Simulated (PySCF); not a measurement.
# SeOF2 (SMILES O=[Se](F)F) at HF/x2c-SVPall (sfX2C)

What is the vertical ionisation energy of SeOF2 at HF/x2c-SVPall (sfX2C)? 

The results are computed with PySCF 2.14.0.

## 1. The structure to begin with

SeOF2: 4 atoms, total charge 0, spin state singlet. As SMILES, `O=[Se](F)F`. Geometry: a GFN2-xTB relaxation, a rough one for these elements and not checked as a minimum.

Bond lengths: Se1–O2 1.523 Å, Se1–F3 1.825 Å, Se1–F4 1.825 Å. Angles: O2–Se1–F3 102.8°, O2–Se1–F4 102.8°, F3–Se1–F4 90.5°.

## 2. A single-point energy at HF/x2c-SVPall (sfX2C)

Contents of start.xyz:

```xyz
4
F2OSe
Se     0.123150     0.002620     0.623340
O      1.473980    -0.030810    -0.078710
F     -0.772290     1.309770    -0.282540
F     -0.824830    -1.281580    -0.262090
```

Contents of run.py:

```python
from pyscf import gto, scf

system = gto.M(
    atom='start.xyz',
    verbose=4,
    basis='x2c-svpall',
    max_memory=1860,
)

calc0 = scf.RHF(system)
calc0 = calc0.sfx2c1e()
calc0.conv_tol = 1e-10
calc0.kernel()
if not calc0.converged:
    calc0 = calc0.newton().run(calc0.mo_coeff, calc0.mo_occ)

etot = calc0.e_tot
print('Final energy', etot)
```

Run with:

```
$ OMP_NUM_THREADS=1 python run.py
```

The program printed:

```text
PySCF version 2.14.0

[INPUT] num. atoms = 4
[INPUT] num. electrons = 60
[INPUT] charge = 0
[INPUT] spin (= nelec alpha-beta = 2S) = 0
[INPUT] symmetry False subgroup None
[INPUT] Mole.unit = angstrom
[INPUT] Symbol           X                Y                Z      unit          X                Y                Z       unit  Magmom
[INPUT]  1 Se     0.123150000000   0.002620000000   0.623340000000 AA    0.232719772240   0.004951082446   1.177941882486 Bohr   0.0
[INPUT]  2 O      1.473980000000  -0.030810000000  -0.078710000000 AA    2.785418513086  -0.058222461898  -0.148740343265 Bohr   0.0
[INPUT]  3 F     -0.772290000000   1.309770000000  -0.282540000000 AA   -1.459416588740   2.475106586172  -0.533923219235 Bohr   0.0
[INPUT]  4 F     -0.824830000000  -1.281580000000  -0.262090000000 AA   -1.558702799325  -2.421835206720  -0.495278319987 Bohr   0.0

nuclear repulsion = 317.539422003973
number of shells = 12
number of NR pGTOs = 146
number of NR cGTOs = 74
basis = x2c-svpall
ecp = {}

******** <class 'pyscf.x2c.sfx2c1e.sfX2C1eRHF'> ********
method = sfX2C1eRHF
initial guess = minao
damping factor = 0
level_shift factor = 0
DIIS = <class 'pyscf.scf.diis.CDIIS'>
diis_start_cycle = 1
diis_space = 8
diis_damp = 0
SCF conv_tol = 1e-10
SCF conv_tol_grad = None
SCF max_cycles = 50
direct_scf = True
direct_scf_tol = 1e-13

******** <class 'pyscf.x2c.sfx2c1e.SpinFreeX2CHelper'> ********
approx = 1e
xuncontract = 1
Set gradient conv threshold to 1e-05
Initial guess from minao.
init E= -2701.53710692131
  HOMO = -0.409491431134029  LUMO = -0.0469953083092376  gap/eV = 9.86402
cycle= 1 E= -2701.11754428978  delta_E= 0.42  |g|= 0.933  |ddm|= 2.49
  HOMO = -0.474193224256246  LUMO = -0.0266663999238919  gap/eV = 12.17783
cycle= 2 E= -2701.19993273415  delta_E= -0.0824  |g|= 0.74  |ddm|= 1.33
  HOMO = -0.5245229060565  LUMO = 0.0174699604499029  gap/eV = 14.74838
cycle= 3 E= -2701.29221300114  delta_E= -0.0923  |g|= 0.0746  |ddm|= 0.53
  HOMO = -0.509116132498701  LUMO = 0.0336834304796705  gap/eV = 14.77033
cycle= 4 E= -2701.29357652635  delta_E= -0.00136  |g|= 0.0341  |ddm|= 0.085
  HOMO = -0.511128727842722  LUMO = 0.0365395365994758  gap/eV = 14.90281
cycle= 5 E= -2701.29401829731  delta_E= -0.000442  |g|= 0.0152  |ddm|= 0.0477
  HOMO = -0.510960372006523  LUMO = 0.036731867259217  gap/eV = 14.90346
cycle= 6 E= -2701.29413661494  delta_E= -0.000118  |g|= 0.00385  |ddm|= 0.0298
  HOMO = -0.51072194645538  LUMO = 0.0369609071441634  gap/eV = 14.90321
cycle= 7 E= -2701.29415303053  delta_E= -1.64e-05  |g|= 0.000878  |ddm|= 0.015
  HOMO = -0.510777520177315  LUMO = 0.0370867073799488  gap/eV = 14.90814
cycle= 8 E= -2701.29415363055  delta_E= -6e-07  |g|= 0.000246  |ddm|= 0.00255
  HOMO = -0.510769839658006  LUMO = 0.0371084161376616  gap/eV = 14.90853
cycle= 9 E= -2701.29415367498  delta_E= -4.44e-08  |g|= 0.000108  |ddm|= 0.000542
  HOMO = -0.51079374099574  LUMO = 0.0370963012496257  gap/eV = 14.90885
cycle= 10 E= -2701.29415368505  delta_E= -1.01e-08  |g|= 4.51e-05  |ddm|= 0.000246
  HOMO = -0.510806821567182  LUMO = 0.0370944000935127  gap/eV = 14.90915
cycle= 11 E= -2701.29415368749  delta_E= -2.44e-09  |g|= 1.07e-05  |ddm|= 0.000152
  HOMO = -0.510808568363755  LUMO = 0.0370950642534535  gap/eV = 14.90922
cycle= 12 E= -2701.29415368762  delta_E= -1.29e-10  |g|= 3.47e-06  |ddm|= 3.22e-05
  HOMO = -0.51080875730526  LUMO = 0.0370951963998682  gap/eV = 14.90923
cycle= 13 E= -2701.29415368763  delta_E= -1.18e-11  |g|= 1.67e-06  |ddm|= 9.11e-06
  HOMO = -0.510808790051819  LUMO = 0.0370952296729734  gap/eV = 14.90923
Extra cycle  E= -2701.29415368763  delta_E= -1.82e-12  |g|= 1.01e-06  |ddm|= 2.45e-06
converged SCF energy = -2701.29415368763
Final energy -2701.2941536876333
```

Wall time 1.7 s (1 thread of Arm Neoverse V1, shared host); peak memory 0.15 GiB.

## 3. The doublet cation at the same level

Contents of calc.py:

```python
from pyscf import gto

mol = gto.Mole()
mol.atom = '''
Se     0.123150     0.002620     0.623340
O      1.473980    -0.030810    -0.078710
F     -0.772290     1.309770    -0.282540
F     -0.824830    -1.281580    -0.262090
'''
mol.max_memory = 1860
mol.basis = 'x2c-svpall'
mol.spin = 1
mol.charge = 1
mol.verbose = 3
mol.build()

calc0 = mol.UHF()
calc0 = calc0.x2c()
calc0.conv_tol = 1e-10
calc0.kernel()
if not calc0.converged:
    calc0 = calc0.newton().run(calc0.mo_coeff, calc0.mo_occ)

e_final = calc0.e_tot
print('E = %.10f Eh' % e_final)
```

Run with:

```
$ OMP_NUM_THREADS=1 python calc.py
```

The program printed:

```text
converged SCF energy = -2700.87110568095  <S^2> = 0.84679937  2S+1 = 2.0945638
E = -2700.8711056810 Eh
```

It took 3.3 s on 1 thread of Arm Neoverse V1, shared host; peak memory 0.16 GiB.

## 4. Outcome

Level: HF/x2c-SVPall (sfX2C).

| quantity | value |
| --- | --- |
| singlet SeOF2: total energy | -2701.29415 Eh |
| singlet SeOF2: dipole moment | 4.10 D |
| singlet SeOF2: HOMO energy | -13.90 eV |
| singlet SeOF2: LUMO energy | 1.01 eV |
| singlet SeOF2: HOMO–LUMO gap | 14.91 eV |
| doublet cation: total energy | -2700.87111 Eh |
| doublet cation: HOMO energy (highest over α and β) | -22.97 eV |
| doublet cation: LUMO energy (lowest over α and β) | -9.41 eV |
| doublet cation: ⟨S²⟩ | 0.847 |
| vertical ionisation energy (to the doublet cation) | 11.512 eV |

What this shows: Removing an electron at fixed nuclei costs 11.51 eV (265 kcal/mol). −ε(HOMO) before ionisation, 13.90 eV, is 2.39 eV above this ionisation energy.
